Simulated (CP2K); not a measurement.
# CH6AsB (SMILES BC[AsH2]): GFN2-xTB

What is the energy change on altering one bond length of CH6AsB at GFN2-xTB? The job is set up through an ASE script.

The results are computed with CP2K 2026.2.

4 further runs of the same task are left out: 2 that didn't finish, 2 set aside as unsound or not needed.

### Step 1. The system as given

CH6AsB: 9 atoms, total charge 0, spin state singlet. SMILES: `BC[AsH2]`. Geometry: a GFN2-xTB relaxation, a rough one for these elements and not checked as a minimum. This is one conformer, not always the lowest.

Bond lengths: B1–C2 1.541 Å, C2–As3 2.009 Å, B1–H4 1.173 Å, B1–H5 1.173 Å, C2–H6 1.092 Å, C2–H7 1.092 Å, As3–H8 1.502 Å, As3–H9 1.502 Å. Some angles: B1–C2–As3 99.7°, B1–C2–H6 117.5°, B1–C2–H7 117.9°, As3–C2–H6 106.2°, As3–C2–H7 105.5°, C2–B1–H4 120.2°, C2–B1–H5 120.0°, C2–As3–H8 96.1°, C2–As3–H9 96.9°, H6–C2–H7 108.3°.

### Step 2. Energy and forces at GFN2-xTB

Contents of molecule.xyz:

```xyz
9

B     -0.416560     0.475460    -0.921020
C      0.888730     0.166800    -0.161320
As     0.125860    -0.669970     1.497590
H     -0.914660    -0.344270    -1.595690
H     -0.953030     1.506880    -0.768600
H      1.489250     1.014930     0.173560
H      1.559790    -0.583620    -0.583930
H     -0.662100    -1.736390     0.791120
H     -1.117270     0.170190     1.568290
```

Contents of run.py:

```python
import numpy as np
from ase.io import read
from ase.calculators.cp2k import CP2K

atoms = read("molecule.xyz")
atoms.set_cell([14.7, 15.2, 15.2])
atoms.center()
cp2k_input = """
&FORCE_EVAL
    METHOD QS
    &DFT
        CHARGE 0
        MULTIPLICITY 1
        ! Quickstep
        &QS
            METHOD XTB
            EPS_DEFAULT 1.0E-10
            &XTB
                GFN_TYPE TBLITE
                &TBLITE
                    METHOD GFN2
                &END TBLITE
                CHECK_ATOMIC_CHARGES F
            &END XTB
        &END QS
        &POISSON
            PERIODIC NONE
            POISSON_SOLVER ANALYTIC
        &END POISSON
        &SCF
            SCF_GUESS ATOMIC
            EPS_SCF 1.0E-06
            MAX_SCF 150
            ADDED_MOS 2
            &DIAGONALIZATION
                ALGORITHM STANDARD
            &END DIAGONALIZATION
            &MIXING
                METHOD DIRECT_P_MIXING
                ALPHA 0.4
            &END MIXING
            &SMEAR ON
                METHOD FERMI_DIRAC
                ELECTRONIC_TEMPERATURE [K] 300
            &END SMEAR
        &END SCF
        ! extra output
        &PRINT
            &MOMENTS
                PERIODIC F
                REFERENCE COM
                MAX_MOMENT 1
            &END MOMENTS
            &MO ON
                ENERGIES T
                OCCUPATION_NUMBERS T
                NDIGITS 6
                &EACH
                    QS_SCF 0
                &END EACH
                ADD_LAST NUMERIC
            &END MO
            &HIRSHFELD OFF
            &END HIRSHFELD
        &END PRINT
    &END DFT
    &SUBSYS
    &END SUBSYS
&END FORCE_EVAL
"""
calculator = CP2K(command="cp2k.psmp -s", label="molecule", inp=cp2k_input, basis_set=None, basis_set_file=None, potential_file=None, pseudo_potential=None, xc=None, cutoff=None, max_scf=None, charge=None, uks=False,
            force_eval_method=None, print_level="LOW", poisson_solver=None, stress_tensor=False)
atoms.calc = calculator
e = atoms.get_potential_energy()
f = atoms.get_forces()
print(f"energy = {e:.6f} eV")
print("forces (eV/angstrom):")
for s, v in zip(atoms.get_chemical_symbols(), f):
    print(f"{s:2s} {v[0]:10.5f} {v[1]:10.5f} {v[2]:10.5f}")
```

Command:

```bash
$ OMP_NUM_THREADS=1 python run.py
```

Standard output:

```text
energy = -238.736748 eV
forces (eV/angstrom):
B    -0.01088   -0.00989   -0.00134
C     0.00643    0.00011   -0.01344
As    0.00518   -0.01057    0.00861
H     0.00967    0.01549    0.00480
H     0.00161   -0.00888   -0.00425
H    -0.00028   -0.00056    0.00052
H    -0.00332    0.00592    0.00249
H    -0.00239    0.00018   -0.00105
H    -0.00603    0.00820    0.00366
```

molecule.out:

```text
CP2K| version string:                                       CP2K version 2026.2
 CP2K| Input file name                                              molecule.inp

 GLOBAL| Basis set file name                                           BASIS_SET
 GLOBAL| Potential file name                                           POTENTIAL
 GLOBAL| Coordinate file name                                      __STD_INPUT__
 GLOBAL| Method name                                                        CP2K
 GLOBAL| Project name                                                   molecule
 GLOBAL| Run type                                                   ENERGY_FORCE
 GLOBAL| FFT library                                                       FFTW3
 GLOBAL| Diagonalization library                                       ScaLAPACK
 GLOBAL| Global print level                                                  LOW
 GLOBAL| Total number of message passing processes                             1
 GLOBAL| Number of threads for this process                                    1
 GLOBAL| CPU model name                                                  UNKNOWN

 GENERATE|  Preliminary Number of Bonds generated:                             0
 GENERATE|  Achieved consistency in connectivity generation.

[... 3 lines left out ...]
 *** WARNING in qs_kind_types.F:2330 :: Information provided in the input ***
[... 5 lines left out ...]
 *** WARNING in qs_kind_types.F:2330 :: Information provided in the input ***
[... 77 lines left out ...]
  *** SCF run converged in    15 steps ***
[... 2 lines left out ...]
  Repulsive potential energy:                                   0.08659009008110
[... 1 line left out ...]
  Self-consistent dispersion energy:                           -0.00463022925273
[... 2 lines left out ...]
  Electronic entropic energy:                                  -0.00000000000000
[... 2 lines left out ...]
  Total energy:                                                -8.77341445235467
[... 2 lines left out ...]
 TB_DIPOLE| Dipole type                                             non-periodic
[... 1 line left out ...]
 TB_DIPOLE| Moment [a.u.]           0.28022694      -0.11546120       0.29220941
[... 1 line left out ...]
 TB_DIPOLE| Derivative [a.u.]       0.00000000       0.00000000       0.00000000
[... 39 lines left out ...]
 -------------------------------------------------------------------------------
```

Wall time 0.91 s (1 thread of Arm Neoverse V1, shared host).

### Step 3. The distorted shape, same level

Contents of molecule.xyz:

```xyz
9

B     -0.285995     0.444585    -0.845029
C      0.888730     0.166800    -0.161320
As     0.125860    -0.669970     1.497590
H     -0.784095    -0.375145    -1.519699
H     -0.822465     1.476005    -0.692609
H      1.489250     1.014930     0.173560
H      1.559790    -0.583620    -0.583930
H     -0.662100    -1.736390     0.791120
H     -1.117270     0.170190     1.568290
```

Contents of run.py:

```python
import numpy as np
from ase.io import read
from ase.calculators.cp2k import CP2K

atoms = read("molecule.xyz")
atoms.set_cell([14.7, 15.2, 15.1])
atoms.center()
template = """
&FORCE_EVAL
  METHOD QS
  &DFT
    &QS
      METHOD XTB
      EPS_DEFAULT 1.0E-10
      &XTB
        GFN_TYPE TBLITE
        &TBLITE
          METHOD GFN2
        &END TBLITE
        CHECK_ATOMIC_CHARGES F
      &END XTB
    &END QS
    &POISSON
      PERIODIC NONE
      POISSON_SOLVER ANALYTIC
    &END POISSON
    # self-consistent field
    &SCF
      SCF_GUESS ATOMIC
      EPS_SCF 1.0E-06
      MAX_SCF 150
      ADDED_MOS 2
      &DIAGONALIZATION
        ALGORITHM STANDARD
      &END DIAGONALIZATION
      &MIXING
        METHOD DIRECT_P_MIXING
        ALPHA 0.4
      &END MIXING
      &SMEAR ON
        METHOD FERMI_DIRAC
        ELECTRONIC_TEMPERATURE [K] 300
      &END SMEAR
    &END SCF
    # extra output
    &PRINT
      &MOMENTS
        PERIODIC F
        REFERENCE COM
        MAX_MOMENT 1
      &END MOMENTS
      &MO ON
        ENERGIES T
        OCCUPATION_NUMBERS T
        NDIGITS 6
        &EACH
          QS_SCF 0
        &END EACH
        ADD_LAST NUMERIC
      &END MO
      &HIRSHFELD OFF
      &END HIRSHFELD
    &END PRINT
  &END DFT
  &SUBSYS
  &END SUBSYS
&END FORCE_EVAL
"""
cp2k = CP2K(command="cp2k.psmp -s", label="gas", inp=template, basis_set=None, basis_set_file=None, potential_file=None, pseudo_potential=None, xc=None, cutoff=None, max_scf=None, charge=None, uks=False,
            force_eval_method=None, print_level="LOW", poisson_solver=None, stress_tensor=False)
atoms.calc = cp2k
print("E / eV:", round(atoms.get_potential_energy(), 6))
forces = atoms.get_forces()
print(np.array2string(forces, precision=5, suppress_small=True))
print("largest force / (eV/A): %.4f" % np.linalg.norm(forces, axis=1).max())
```

Command:

```bash
$ OMP_NUM_THREADS=1 python run.py
```

Standard output:

```text
E / eV: -238.299043
[[-5.22827  1.1586  -2.91141]
 [ 5.22934 -1.02136  2.60536]
 [-0.00202 -0.06735  0.12649]
 [-0.2169  -0.00489 -0.1591 ]
 [-0.23234  0.11457 -0.09887]
 [ 0.23168 -0.048    0.2213 ]
 [ 0.2207  -0.12626  0.19057]
 [-0.00275 -0.00168  0.00822]
 [ 0.00056 -0.00364  0.01744]]
largest force / (eV/A): 6.0954
```

gas.out:

```text
CP2K| version string:                                       CP2K version 2026.2
 CP2K| Input file name                                                   gas.inp

 GLOBAL| Basis set file name                                           BASIS_SET
 GLOBAL| Potential file name                                           POTENTIAL
 GLOBAL| Coordinate file name                                      __STD_INPUT__
 GLOBAL| Method name                                                        CP2K
 GLOBAL| Project name                                                        gas
 GLOBAL| Run type                                                   ENERGY_FORCE
 GLOBAL| FFT library                                                       FFTW3
 GLOBAL| Diagonalization library                                       ScaLAPACK
 GLOBAL| Global print level                                                  LOW
 GLOBAL| Total number of message passing processes                             1
 GLOBAL| Number of threads for this process                                    1
 GLOBAL| CPU model name                                                  UNKNOWN

 GENERATE|  Preliminary Number of Bonds generated:                             0
 GENERATE|  Achieved consistency in connectivity generation.

[... 3 lines left out ...]
 *** WARNING in qs_kind_types.F:2330 :: Information provided in the input ***
[... 5 lines left out ...]
 *** WARNING in qs_kind_types.F:2330 :: Information provided in the input ***
[... 74 lines left out ...]
  *** SCF run converged in    12 steps ***
[... 2 lines left out ...]
  Repulsive potential energy:                                   0.11585068215758
[... 1 line left out ...]
  Self-consistent dispersion energy:                           -0.00472496986657
[... 2 lines left out ...]
  Electronic entropic energy:                                  -0.00000000000000
[... 2 lines left out ...]
  Total energy:                                                -8.75732905620723
[... 2 lines left out ...]
 TB_DIPOLE| Dipole type                                             non-periodic
[... 1 line left out ...]
 TB_DIPOLE| Moment [a.u.]           0.30792175      -0.18424555       0.42741847
[... 1 line left out ...]
 TB_DIPOLE| Derivative [a.u.]       0.00000000       0.00000000       0.00000000
[... 39 lines left out ...]
 -------------------------------------------------------------------------------
```

It took 0.86 s on 1 thread of Arm Neoverse V1, shared host.

### Step 4. Summary of results

At GFN2-xTB:

| quantity | value |
| --- | --- |
| first shape: total energy | -8.77341 Eh |
| first shape: dipole moment (from atomic charges alone) | 1.07 D |
| first shape: HOMO energy | -10.73 eV |
| first shape: LUMO energy | -6.33 eV |
| first shape: HOMO–LUMO gap | 4.40 eV |
| distorted shape: total energy | -8.75733 Eh |
| distorted shape: dipole moment (from atomic charges alone) | 1.42 D |
| distorted shape: HOMO energy | -10.86 eV |
| distorted shape: LUMO energy | -6.00 eV |
| distorted shape: HOMO–LUMO gap | 4.86 eV |
| energy change with the B1–C2 bond shortened from 1.541 to 1.387 Å | 0.438 eV |

**Reading.** With the B1–C2 bond shortened from 1.541 to 1.387 Å the energy rises by 0.44 eV (10.1 kcal/mol). The dipole (first shape) comes from point charges on the atoms alone, without atomic dipoles, so it is partial. The dipole (distorted shape) comes from point charges on the atoms alone, without atomic dipoles, so it is partial.
